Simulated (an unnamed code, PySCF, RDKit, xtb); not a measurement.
**Isomers of C2H6ClNOW, a sample narrowed down**

Which of a sample of isomers of C2H6ClNOW is the most stable in the gas at 298.15 K, and what are its properties? The sample is small against all isomers, and the most stable one of this formula need not be in it. One structure proposed beforehand is put among the starts (marked given), to see whether the search confirms or beats it.

Plan: many cheap relaxations first (GFN2-xTB), then density-functional screening, relaxation at PBE0-D4/def2-SVP, vibrations (at GFN2-xTB) and a final energy. The numbers are computed, not measured.

1 further run of the same task is left out (set aside as unsound or not needed).

## 1. Candidates

Isomers were drawn by moving bonds and hydrogen atoms under normal valences; this is a sample, not all of them. O–O, O–halogen and N–halogen bonds and N–N–N chains are not drawn. That gives 1 candidate.

| label | SMILES | spin |
| --- | --- | --- |
| c596 | C[N]=[W]([CH3])(=[O])[Cl] | singlet |

Candidates are built by distance geometry, with a force field where one applies, in up to four conformers (letters a to d). 5 more come from a given structure, shaken or with two atoms exchanged.

## 2. Search with GFN2-xTB

All 9 starts are relaxed the same way. One of them, c831 (given structure shaken), in full:

start.xyz

```xyz
12
c831
C     -1.941614     1.145075    -0.773508
C      1.602329    -1.421977     0.711652
Cl     0.825158     1.025442     2.913455
N     -1.027251     0.157872    -0.175645
O      1.766054     1.732935    -0.669247
W      0.929477     0.532877     0.089862
H     -2.743875    -0.277154    -0.391190
H     -2.146576     1.059147    -1.800132
H     -2.870557     1.713851    -0.473994
H      2.267039    -1.973998    -1.063344
H      2.183270    -1.485383     0.436884
H      1.315554    -2.491424     1.162149
```

Run with:

```
xtb start.xyz --gfn 2 --opt
```

The program printed, shortened:

```text
* xtb version 6.7.1
[...]
          :  # basis functions                  42          :
[...]
          :  # electrons                        38          :
[...]
          :  Hamiltonian                  GFN2-xTB          :
[...]
          :  net charge                          0          :
          :  unpaired electrons                  0          :
[...]
   *** convergence criteria satisfied after 37 iterations ***
[...]
   *** GEOMETRY OPTIMIZATION CONVERGED AFTER 29 ITERATIONS ***
[...]
   *** convergence criteria satisfied after 4 iterations ***
[...]
         ::                     SUMMARY                     ::
         :::::::::::::::::::::::::::::::::::::::::::::::::::::
         :: total energy             -21.386142445756 Eh    ::
         :: gradient norm              0.000328542222 Eh/a0 ::
         :: HOMO-LUMO gap              2.113828119468 eV    ::
         ::.................................................::
         :: SCC energy               -21.552387768847 Eh    ::
         :: -> isotropic ES            0.024736072506 Eh    ::
         :: -> anisotropic ES          0.005072168248 Eh    ::
         :: -> anisotropic XC          0.007966957202 Eh    ::
         :: -> dispersion             -0.008646127409 Eh    ::
         :: repulsion energy           0.166245323091 Eh    ::
         :: add. restraining           0.000000000000 Eh    ::
         :: total charge               0.000000000000 e     ::
         :::::::::::::::::::::::::::::::::::::::::::::::::::::
[...]
        19        2.0000           -0.3687573             -10.0344 (HOMO)
        20                         -0.2910755              -7.9206 (LUMO)
[...]
     #   Z          covCN         q      C6AA      α(0)
     1   6 C        3.698    -0.009    20.906     6.540
     2   6 C        3.686    -0.198    24.618     7.103
     3  17 Cl       0.865    -0.139   103.464    15.561
     4   7 N        1.792    -0.326    29.288     8.016
     5   8 O        0.830    -0.441    22.531     6.363
     6  74 W        3.516     0.665   442.166    46.378
     7   1 H        0.924     0.059     2.213     2.326
     8   1 H        0.923     0.066     2.127     2.281
     9   1 H        0.924     0.065     2.137     2.286
    10   1 H        0.923     0.093     1.855     2.130
    11   1 H        0.923     0.084     1.943     2.180
    12   1 H        0.922     0.082     1.961     2.190
[...]
     #   Z sym  total        # sym  WBO       # sym  WBO       # sym  WBO
 ---------------------------------------------------------------------------
     1   6 C    3.986 --     4 N    1.044     7 H    0.955     8 H    0.943
                             9 H    0.943
     2   6 C    3.939 --     6 W    1.070    10 H    0.921    11 H    0.908
                            12 H    0.896
     3  17 Cl   1.497 --     6 W    1.282
     4   7 N    3.431 --     6 W    2.187     1 C    1.044
     5   8 O    2.445 --     6 W    2.212
     6  74 W    7.183 --     5 O    2.212     4 N    2.187     3 Cl   1.282
                             2 C    1.070
     7   1 H    0.996 --     1 C    0.955
     8   1 H    0.991 --     1 C    0.943
     9   1 H    0.995 --     1 C    0.943
    10   1 H    0.991 --     2 C    0.921
[...]
molecular dipole:
                 x           y           z       tot (Debye)
 q only:       -0.748      -1.147       0.019
   full:       -0.360      -0.926       0.815       3.267
molecular quadrupole (traceless):
[...]
          | TOTAL ENERGY              -21.386142445756 Eh   |
          | GRADIENT NORM               0.000328542222 Eh/α |
          | HOMO-LUMO GAP               2.113828119468 eV   |
           -------------------------------------------------
[...]
```

## 3. Distinct minima at GFN2-xTB

9 of the 9 relaxations converged; the search merged 5 into others by its test of bonds and energy. 4 distinct structures remain:

| label | start | SMILES after | spin | energy (kcal/mol) | note |
| --- | --- | --- | --- | --- | --- |
| c596c | drawn | [CH2][N][WH]([CH3])([O])[Cl] ‡ | singlet | 0.0 | bonds changed |
| c995 | altered | C[N]=[W]([CH3])(=[O])[Cl] | singlet | 25.3 |  |
| c546 | altered | [CH3][N]1[C][WH]1([OH2])[Cl] ‡ | singlet | 47.2 |  |
| c060 | altered | [CH3][N]1[C][WH]1([O])[Cl].[H][H] ‡ | triplet | 68.5 | loosely bound |

‡ marks the bonded skeleton alone, with all bonds drawn single: no Lewis structure was assigned that passes a check against the bond lengths.

GFN2-xTB has no spin polarisation, so it can't rank spin states and is rough for open shells.

## 4. Screening with a density functional

A choice of the minima (the low ones first, few conformers of a pattern, up to a cap) and the lowest that fell apart get a single point at r2SCAN-D4/def2-SVP on the tight-binding geometry. Some singlets are also tried as triplets at the same geometry (label ending in t). The first, c995:

input.yaml

```yaml
crystal:
  periodic: [false, false, false]
  atoms:
    - {symbol: C, position_ang: [-2.157912, 0.531115, -0.618974]}
    - {symbol: C, position_ang: [1.619292, -1.270807, 0.235713]}
    - {symbol: Cl, position_ang: [1.071290, 1.236939, 2.625620]}
    - {symbol: N, position_ang: [-0.930625, 0.462466, 0.083698]}
    - {symbol: O, position_ang: [1.628822, 1.630590, -0.646712]}
    - {symbol: W, position_ang: [0.778255, 0.740395, 0.504544]}
    - {symbol: H, position_ang: [-2.493311, -0.473859, -0.897581]}
    - {symbol: H, position_ang: [-2.043392, 1.124545, -1.537152]}
    - {symbol: H, position_ang: [-2.941059, 0.982806, 0.001798]}
    - {symbol: H, position_ang: [1.586400, -1.673185, -0.786309]}
    - {symbol: H, position_ang: [2.685314, -1.250623, 0.527138]}
    - {symbol: H, position_ang: [1.119003, -2.014467, 0.881899]}
basis:
  gaussian: {orbitals: def2-SVP}
scf: {lower_state_search: off}
output: {orbitals: {seedname: orbitals}}
hamiltonian: {xc: {name: r2SCAN}, dispersion: d4}
```

Run with:

```
dft run input.yaml --threads 2 --pin off --max-ram 6090MiB --events-out events.jsonl --progress --plain --runs-dir runs
```

The program printed, shortened:

```text
Warning: RAYON_NUM_THREADS=2 ignored (pool sized by the plan → 2); use --threads N
Functional definition: r2SCAN
  name "r2SCAN"
[...]
1481 factors; their error is unknown
[...]
mean field -20049.81926693 eV, -736.8172678039 hartree, gradient 2.5e-6 eV, S^2 0.000000; 0 other end points of the search recorded, 0 dependent functions left out
reference -20049.81928832 eV, -736.8172685900 hartree; 32, 32 occupied and 104, 104 virtual orbitals, 1481 factors
Total energy: -20049.89815053 eV, -736.8201667229 hartree
Checks for a lower state left out: stability, starts, cluster_reference, orbital_swaps, neighbouring_geometries, increment
```

Run time: 5.1 s. Hardware: 2 threads of Intel Xeon Platinum 8259CL at 2.50GHz (Skylake/Cascade Lake), shared host; peak memory 0.19 GiB.

Relative energies in kcal/mol, each column from its lowest structure that stays in one piece:

| label | SMILES | spin | GFN2-xTB | r2SCAN-D4/def2-SVP |
| --- | --- | --- | --- | --- |
| c995 | C[N]=[W]([CH3])(=[O])[Cl] | singlet | 25.3 | 0.0 |
| c596c | [CH2][N][WH]([CH3])([O])[Cl] ‡ | singlet | 0.0 | 64.8 |
| c995t | C[N]=[W]([CH3])(=[O])[Cl] | triplet | – | 70.3 |
| c596ct | [CH2][N][WH]([CH3])([O])[Cl] ‡ | triplet | – | 87.4 |
| c060 | [CH3][N]1[C][WH]1([O])[Cl].[H][H] ‡ | triplet | 68.5 | 107.4 |
| c546 | [CH3][N]1[C][WH]1([OH2])[Cl] ‡ | singlet | 47.2 | 121.3 |
| c546t | [CH3][N]1[C][WH]1([OH2])[Cl] ‡ | triplet | – | 130.2 |

‡ marks the bonded skeleton alone, with all bonds drawn single: no Lewis structure was assigned that passes a check against the bond lengths.

## 5. Refinement at PBE0-D4/def2-SVP

3 candidates are relaxed at PBE0-D4/def2-SVP (chosen among the lowest in one piece, with other spins of them). The first, c995:

input.yaml, as its differences from that of step 4:

```diff
@@ -1 +1,3 @@
+basis:
+  gaussian: {orbitals: def2-SVP}
 crystal:
@@ -15,6 +17,5 @@
     - {symbol: H, position_ang: [1.119003, -2.014467, 0.881899]}
-basis:
-  gaussian: {orbitals: def2-SVP}
-scf: {lower_state_search: off}
-output: {orbitals: {seedname: orbitals}}
-hamiltonian: {xc: {name: r2SCAN}, dispersion: d4}
+total_charge: 0
+hamiltonian: {xc: pbe0, dispersion: d4}
+scf: {lower_state_search: "off"}
+relax: {f_tol: 0.006}
```

Run with:

```
dft run input.yaml --threads 2 --pin off --max-ram 6090MiB --events-out events.jsonl --progress --plain --runs-dir runs
```

The program printed, shortened:

```text
Warning: RAYON_NUM_THREADS=2 ignored (pool sized by the plan → 2); use --threads N
[...]
Functional definition: PBE0
  name "PBE0"
[...]
1477 factors; integrals over basis functions are off by at most 3.3e-4 eV
[...]
mean field -20041.46897394 eV, -736.5104001966 hartree, gradient 2.0e-6 eV, S^2 0.000000; 0 other end points of the search recorded, 0 dependent functions left out
[...]
reference -20041.46902281 eV, -736.5104019928 hartree; 32, 32 occupied and 104, 104 virtual orbitals, 1477 factors
relax step   1: F+E_penalty+E_count = -20041.73739079 eV  Δ(F+E_penalty+E_count) = +0.000e0 eV  max|allowed force component| = 3.291e0 eV/Å  Δτ_max = 0.0000 Å  (19 SCF iters, accepted)
[...]
relax step   4: F+E_penalty+E_count = -20042.03152572 eV  Δ(F+E_penalty+E_count) = -2.774e-2 eV  max|allowed force component| = 6.638e-1 eV/Å  Δτ_max = 0.0514 Å  (23 SCF iters, accepted)
[...]
Atom 3 at    -0.903894     0.352092     0.137406 Å, force    -0.000040    -0.000382     0.000210 eV/Å
Atom 4 at     1.451685     1.603805    -0.664179 Å, force     0.000148     0.000432    -0.000420 eV/Å
Atom 5 at     0.768884     0.614807     0.541817 Å, force     0.001331    -0.002144    -0.000010 eV/Å
Atom 6 at    -2.471093    -0.444673    -0.957094 Å, force    -0.000114     0.000105    -0.000005 eV/Å
Atom 7 at    -1.913532     1.162021    -1.512327 Å, force    -0.000611     0.000240     0.000416 eV/Å
Atom 8 at    -2.872639     1.003214    -0.005568 Å, force     0.000173     0.000717     0.000139 eV/Å
Atom 9 at     1.449304    -1.658224    -0.799908 Å, force    -0.000463    -0.000384    -0.000202 eV/Å
Atom 10 at     2.705826    -1.229415     0.399065 Å, force    -0.000320     0.000402     0.000580 eV/Å
Atom 11 at     1.169248    -2.006377     0.928508 Å, force    -0.000473     0.000252     0.000097 eV/Å
Dipole moment:    -0.349758    -0.435329    -0.116135 e Å
Checks for a lower state left out: stability, starts, cluster_reference, orbital_swaps, neighbouring_geometries, increment
```

Run time: 76 s. Hardware: 2 threads of Intel Xeon Platinum 8259CL at 2.50GHz (Skylake/Cascade Lake), shared host; peak memory 0.36 GiB.

Energy change by step (eV): 0.0000, -0.1525, -0.2664, -0.2941, -0.3043, -0.3065, -0.3075, -0.3082, -0.3090, -0.3092, -0.3092, -0.3093.

After the run. Bond lengths: C1–N4 1.417 Å, C2–W6 2.107 Å, Cl3–W6 2.307 Å, N4–W6 1.741 Å, O5–W6 1.703 Å, C1–H7 1.103 Å, C1–H8 1.105 Å, C1–H9 1.103 Å, C2–H10 1.100 Å, C2–H11 1.104 Å, C2–H12 1.103 Å. Some angles: C1–N4–W6 155.1°, C2–W6–Cl3 113.6°, C2–W6–N4 102.5°, C2–W6–O5 104.8°, Cl3–W6–N4 111.5°, Cl3–W6–O5 115.4°, N4–W6–O5 108.0°, N4–C1–H7 109.9°, N4–C1–H8 111.9°, N4–C1–H9 110.5°.

## 6. Ranking at PBE0-D4/def2-SVP

| label | spin | r2SCAN-D4/def2-SVP (kcal/mol) | PBE0-D4/def2-SVP, relaxed (kcal/mol) | time |
| --- | --- | --- | --- | --- |
| c995 | singlet | 0.0 | 0.0 | 76 s |
| c596c | singlet | 64.8 | 33.8 | 2.5 min |
| c995t | triplet | 70.3 | 57.7 | 5.4 min |

c995: Bond lengths: C1–N4 1.417 Å, C2–W6 2.107 Å, Cl3–W6 2.307 Å, N4–W6 1.741 Å, O5–W6 1.703 Å, C1–H7 1.103 Å, C1–H8 1.105 Å, C1–H9 1.103 Å, C2–H10 1.100 Å, C2–H11 1.104 Å, C2–H12 1.103 Å. Some angles: C1–N4–W6 155.1°, C2–W6–Cl3 113.6°, C2–W6–N4 102.5°, C2–W6–O5 104.8°, Cl3–W6–N4 111.5°, Cl3–W6–O5 115.4°, N4–W6–O5 108.0°, N4–C1–H7 109.9°, N4–C1–H8 111.9°, N4–C1–H9 110.5°.

c596c: Bond lengths: C1–N4 1.255 Å, C2–W6 2.140 Å, Cl3–W6 2.324 Å, N4–W6 1.911 Å, O5–W6 1.687 Å, C1–H7 1.106 Å, C1–H8 1.105 Å, W6–H9 1.693 Å, C2–H10 1.105 Å, C2–H11 1.097 Å, C2–H12 1.102 Å. Some angles: C1–N4–W6 152.7°, C2–W6–Cl3 91.1°, C2–W6–N4 136.7°, C2–W6–O5 99.5°, Cl3–W6–N4 104.0°, Cl3–W6–O5 118.7°, N4–W6–O5 107.6°, N4–C1–H7 122.6°, N4–C1–H8 120.5°, C2–W6–H9 68.3°.

c995t: Bond lengths: C1–N4 1.395 Å, C2–W6 2.112 Å, Cl3–W6 2.325 Å, N4–W6 1.918 Å, O5–W6 1.694 Å, C1–H7 1.107 Å, C1–H8 1.112 Å, C1–H9 1.105 Å, C2–H10 1.102 Å, C2–H11 1.103 Å, C2–H12 1.106 Å. Some angles: C1–N4–W6 160.5°, C2–W6–Cl3 93.1°, C2–W6–N4 105.8°, C2–W6–O5 102.7°, Cl3–W6–N4 114.6°, Cl3–W6–O5 118.4°, N4–W6–O5 117.1°, N4–C1–H7 113.3°, N4–C1–H8 107.5°, N4–C1–H9 112.8°.

## 7. Vibrations and thermal terms

The lowest few go on as finalists. In this search the thermal terms come from GFN2-xTB at its own nearest minimum. The first, c995:

start.xyz

```xyz
12
c995
C     -2.086899     0.533334    -0.620897
C      1.617723    -1.287149     0.222212
Cl     1.007465     1.382479     2.704647
N     -0.903894     0.352092     0.137406
O      1.451685     1.603805    -0.664179
W      0.768884     0.614807     0.541817
H     -2.471093    -0.444673    -0.957094
H     -1.913532     1.162021    -1.512327
H     -2.872639     1.003214    -0.005568
H      1.449304    -1.658224    -0.799908
H      2.705826    -1.229415     0.399065
H      1.169248    -2.006377     0.928508
```

Run with:

```
xtb start.xyz --gfn 2 --ohess tight
```

The program printed, shortened:

```text
* xtb version 6.7.1
[...]
          :  # basis functions                  42          :
[...]
          :  # electrons                        38          :
[...]
          :  Hamiltonian                  GFN2-xTB          :
[...]
          :  net charge                          0          :
          :  unpaired electrons                  0          :
[...]
   *** convergence criteria satisfied after 25 iterations ***
[...]
   *** GEOMETRY OPTIMIZATION CONVERGED AFTER 12 ITERATIONS ***
[...]
   *** convergence criteria satisfied after 3 iterations ***
[...]
         ::                     SUMMARY                     ::
         :::::::::::::::::::::::::::::::::::::::::::::::::::::
         :: total energy             -21.386318955958 Eh    ::
         :: gradient norm              0.000191538546 Eh/a0 ::
         :: HOMO-LUMO gap              2.111848211608 eV    ::
         ::.................................................::
         :: SCC energy               -21.552546886539 Eh    ::
         :: -> isotropic ES            0.024744501952 Eh    ::
         :: -> anisotropic ES          0.004996946882 Eh    ::
         :: -> anisotropic XC          0.007934536713 Eh    ::
         :: -> dispersion             -0.008648943748 Eh    ::
         :: repulsion energy           0.166227930581 Eh    ::
         :: add. restraining           0.000000000000 Eh    ::
         :: total charge               0.000000000000 e     ::
         :::::::::::::::::::::::::::::::::::::::::::::::::::::
[...]
        19        2.0000           -0.3684927             -10.0272 (HOMO)
        20                         -0.2908841              -7.9154 (LUMO)
[...]
molecular dipole:
                 x           y           z       tot (Debye)
 q only:       -0.677      -1.185       0.115
   full:       -0.247      -0.909       0.861       3.244
molecular quadrupole (traceless):
[...]
          | TOTAL ENERGY              -21.386318955841 Eh   |
          | TOTAL ENTHALPY            -21.297760793600 Eh   |
          | TOTAL FREE ENERGY         -21.346031094862 Eh   |
          | GRADIENT NORM               0.000191012131 Eh/α |
[...]
```

## 8. Thermal terms of the finalists

As xtb prints them, at 298.15 K, with its own treatment of low modes:

| label | SMILES | spin | lowest mode (cm⁻¹) | zero-point (kcal/mol) | G − E (kcal/mol) |
| --- | --- | --- | --- | --- | --- |
| c995 | C[N]=[W]([CH3])(=[O])[Cl] | singlet | 52 | 48.7 | 25.3 |
| c596c | [CH2][N][WH]([CH3])([O])[Cl] ‡ | singlet | 44 | 45.1 | 22.2 |
| c995t | C[N]=[W]([CH3])(=[O])[Cl] | triplet | 31 | 47.5 | 23.8 |

‡ marks the bonded skeleton alone, with all bonds drawn single: no Lewis structure was assigned that passes a check against the bond lengths.

## 9. Energies at the top level

Each finalist gets a single point at CCSD(T)/def2-SVP + MP2/def2-TZVPP - MP2/def2-SVP.

c995, CCSD(T)/def2-SVP:

input.yaml

```yaml
crystal:
  periodic: [false, false, false]
  atoms:
    - {symbol: C, position_ang: [-2.086899, 0.533334, -0.620897]}
    - {symbol: C, position_ang: [1.617723, -1.287149, 0.222212]}
    - {symbol: Cl, position_ang: [1.007465, 1.382479, 2.704647]}
    - {symbol: "N", position_ang: [-0.903894, 0.352092, 0.137406]}
    - {symbol: O, position_ang: [1.451685, 1.603805, -0.664179]}
    - {symbol: W, position_ang: [0.768884, 0.614807, 0.541817]}
    - {symbol: H, position_ang: [-2.471093, -0.444673, -0.957094]}
    - {symbol: H, position_ang: [-1.913532, 1.162021, -1.512327]}
    - {symbol: H, position_ang: [-2.872639, 1.003214, -0.005568]}
    - {symbol: H, position_ang: [1.449304, -1.658224, -0.799908]}
    - {symbol: H, position_ang: [2.705826, -1.229415, 0.399065]}
    - {symbol: H, position_ang: [1.169248, -2.006377, 0.928508]}
basis:
  gaussian:
    orbitals: def2-SVP
total_charge: 0
correlation:
  method: ccsd_t
  frozen_orbitals: {"N": 1, O: 1, W: 0, H: 0, C: 1, Cl: 5}
```

Run with:

```
dft run input.yaml --threads 2 --pin off --max-ram 6090MiB --events-out events.jsonl --progress --plain --runs-dir runs
```

The program printed, shortened:

```text
Warning: RAYON_NUM_THREADS=2 ignored (pool sized by the plan → 2); use --threads N
Functional definition: HF
  name "HF"
[...]
1349 factors; integrals over basis functions are off by at most 1.3e-3 eV
[...]
mean field -19978.45618349 eV, -734.1947228592 hartree, gradient 2.0e-6 eV, S^2 0.000000; 0 other end points of the search recorded, 0 dependent functions left out; unrestricted orbitals would lower it
9 core orbitals not correlated: weight in the atoms' cores, before any rotation towards them, 1.000 or more for the frozen orbitals, at most 0.000 for the correlated occupied ones
reference -19978.45618349 eV, -734.1947228592 hartree; 23, 23 occupied and 104, 104 virtual orbitals, 1349 factors
second order -32.14823006 eV of doubles, -0.00000000 eV of singles
cycle   1  -29.63267519 eV  change     2.5e0 eV  update   2.8e-1
[...]
cycle  14  -31.59551929 eV  change    2.1e-5 eV  update   7.0e-6
perturbative correction -1.47977637 eV, -0.0543807787 hartree
Total energy: -20011.53147916 eV, -735.4102175557 hartree
```

It took 60 s on 2 threads of Intel Xeon Platinum 8259CL at 2.50GHz (Skylake/Cascade Lake), shared host; peak memory 1.2 GiB.

(Part 1 of 2 ends here.)
